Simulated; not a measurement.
**BNH3F3 (SMILES [NH3+][B-](F)(F)F) at r2SCAN0/cc-pVDZ**

What is the electronic atomisation energy of BNH3F3 at r2SCAN0/cc-pVDZ? 

The calculation is run with an electronic-structure code.

83 further runs of the same task are left out: 83 set aside as unsound or not needed.

## Step 1: Starting point

The species is BNH3F3 (8 atoms), meant as a singlet with charge 0. SMILES: `[NH3+][B-](F)(F)F`. Geometry: relaxed at PBE0-D4/def2-TZVP.

Bond lengths: N1–B2 1.674 Å, B2–F3 1.368 Å, B2–F4 1.368 Å, B2–F5 1.368 Å, N1–H6 1.015 Å, N1–H7 1.015 Å, N1–H8 1.015 Å. Some angles: N1–B2–F3 104.1°, N1–B2–F4 104.1°, N1–B2–F5 104.1°, F3–B2–F4 114.2°, F3–B2–F5 114.2°, F4–B2–F5 114.2°, B2–N1–H6 110.1°, B2–N1–H7 110.1°, B2–N1–H8 110.1°, H6–N1–H7 108.9°.

## Step 2: The energy at r2SCAN0/cc-pVDZ

File in.yaml:

```yaml
crystal:
  periodic: [false, false, false]
  atoms:
    - symbol: N
      position_ang: [-0.501800, -0.052400, 0.645700]
    - symbol: B
      position_ang: [0.531500, 0.038700, -0.668100]
    - symbol: F
      position_ang: [1.521100, -0.860400, -0.378100]
    - symbol: F
      position_ang: [-0.251400, -0.312100, -1.733900]
    - symbol: F
      position_ang: [0.943600, 1.343300, -0.679400]
    - symbol: H
      position_ang: [-1.280300, 0.587300, 0.522000]
    - symbol: H
      position_ang: [-0.006300, 0.194600, 1.496700]
    - symbol: H
      position_ang: [-0.864300, -0.996100, 0.739300]
basis:
  gaussian: {orbitals: cc-pVDZ}
magnetization: {spin_polarized: false}
hamiltonian: {xc: {name: r2SCAN0}}
accuracy: high
output: {orbitals: {seedname: orbitals}}
```

Started as:

```
$ dft run in.yaml --threads 1 --pin off --max-ram 3480MiB --events-out events.jsonl --progress --plain --runs-dir runs
```

The program printed:

```text
Warning: RAYON_NUM_THREADS=1 ignored (pool sized by the plan → 1); use --threads N
Functional definition: r2SCAN0
  name "r2SCAN0"
  parameter a = 0.25
  parameter k0 = 0.174
  parameter k1 = 0.065
  parameter a1 = 4.9479
  exchange = (1 - a)*r2scan_x(k0 = k0, k1 = k1, a1 = a1) + a*exact_x
  correlation = r2scan_c
1941 factors; integrals over basis functions are off by at most 3.2e-9 eV
mean field evaluation 1: about -10361.6653 eV, gradient 5.2e1 eV
mean field evaluation 2: about -10361.2498 eV, gradient 5.6e1 eV
mean field evaluation 4: about -10366.0449 eV, gradient 8.3e-1 eV
mean field evaluation 8: about -10366.2584 eV, gradient 1.0e-1 eV
mean field evaluation 16: about -10366.2584 eV, gradient 1.4e-6 eV
mean field -10366.25842207 eV, -380.9529705086 hartree, gradient 5.0e-8 eV, S^2 0.000000; 0 other end points of the search recorded, 0 dependent functions left out
reference -10366.25842261 eV, -380.9529705288 hartree; 21, 21 occupied and 64, 64 virtual orbitals, 1941 factors
Total energy: -10366.25842261 eV, -380.9529705288 hartree
```

It took 14 s on 1 thread of Arm Neoverse V1, shared host; peak memory 0.33 GiB.

## Step 3: The B atom, same level

File molecule.yaml:

```yaml
crystal:
  periodic: [false, false, false]
  atoms:
    - {symbol: B, position_ang: [0.000000, 0.000000, 0.000000]}
basis:
  gaussian: {orbitals: cc-pVDZ}
hamiltonian: {xc: {name: r2SCAN0}}
accuracy: high
magnetization: {spin_polarized: true, initial_magnetization: 1}
```

Run the same way, it converges to -24.63655 Eh (log not shown).

## Step 4: The F atom

File in.yaml:

```yaml
crystal:
  periodic: [false, false, false]
  atoms:
    - {symbol: F, position_ang: [0.000000, 0.000000, 0.000000]}
basis:
  gaussian:
    orbitals: cc-pVDZ
magnetization:
  spin_polarized: true
  initial_magnetization: 1
hamiltonian:
  xc: {name: r2SCAN0}
accuracy: high
```

Run the same way, it converges to -99.68145 Eh (log not shown).

## Step 5: The H atom, same level

File input.yaml:

```yaml
crystal:
  periodic: [false, false, false]
  atoms:
    - symbol: H
      position_ang: [0.000000, 0.000000, 0.000000]
basis:
  gaussian:
    orbitals: cc-pVDZ
magnetization:
  spin_polarized: true
  initial_magnetization: 1
hamiltonian:
  xc: {name: r2SCAN0}
accuracy: high
```

Run the same way, it converges to -0.49923 Eh (log not shown).

## Step 6: The N atom, same level

File input.yaml:

```yaml
crystal:
  periodic: [false, false, false]
  atoms:
    - {symbol: "N", position_ang: [0.000000, 0.000000, 0.000000]}
basis:
  gaussian:
    orbitals: cc-pVDZ
magnetization:
  spin_polarized: true
  initial_magnetization: 3
hamiltonian:
  xc: {name: r2SCAN0}
accuracy: high
```

Run the same way, it converges to -54.56904 Eh (log not shown).

## Step 7: Summary of results

Level: r2SCAN0/cc-pVDZ.

```
                     quantity          value
       molecule: total energy  -380.95297 Eh
        molecule: HOMO energy      -10.16 eV
        molecule: LUMO energy        1.11 eV
      molecule: HOMO–LUMO gap       11.27 eV
         B atom: total energy   -24.63655 Eh
                 B atom: ⟨S²⟩          0.756
         F atom: total energy   -99.68145 Eh
                 F atom: ⟨S²⟩          0.751
         H atom: total energy    -0.49923 Eh
                 H atom: ⟨S²⟩          0.750
         N atom: total energy   -54.56904 Eh
                 N atom: ⟨S²⟩          3.753
electronic atomisation energy      32.800 eV
```

Taking the molecule apart into free atoms costs 32.80 eV (756 kcal/mol), before zero-point energy and without spin-orbit coupling.
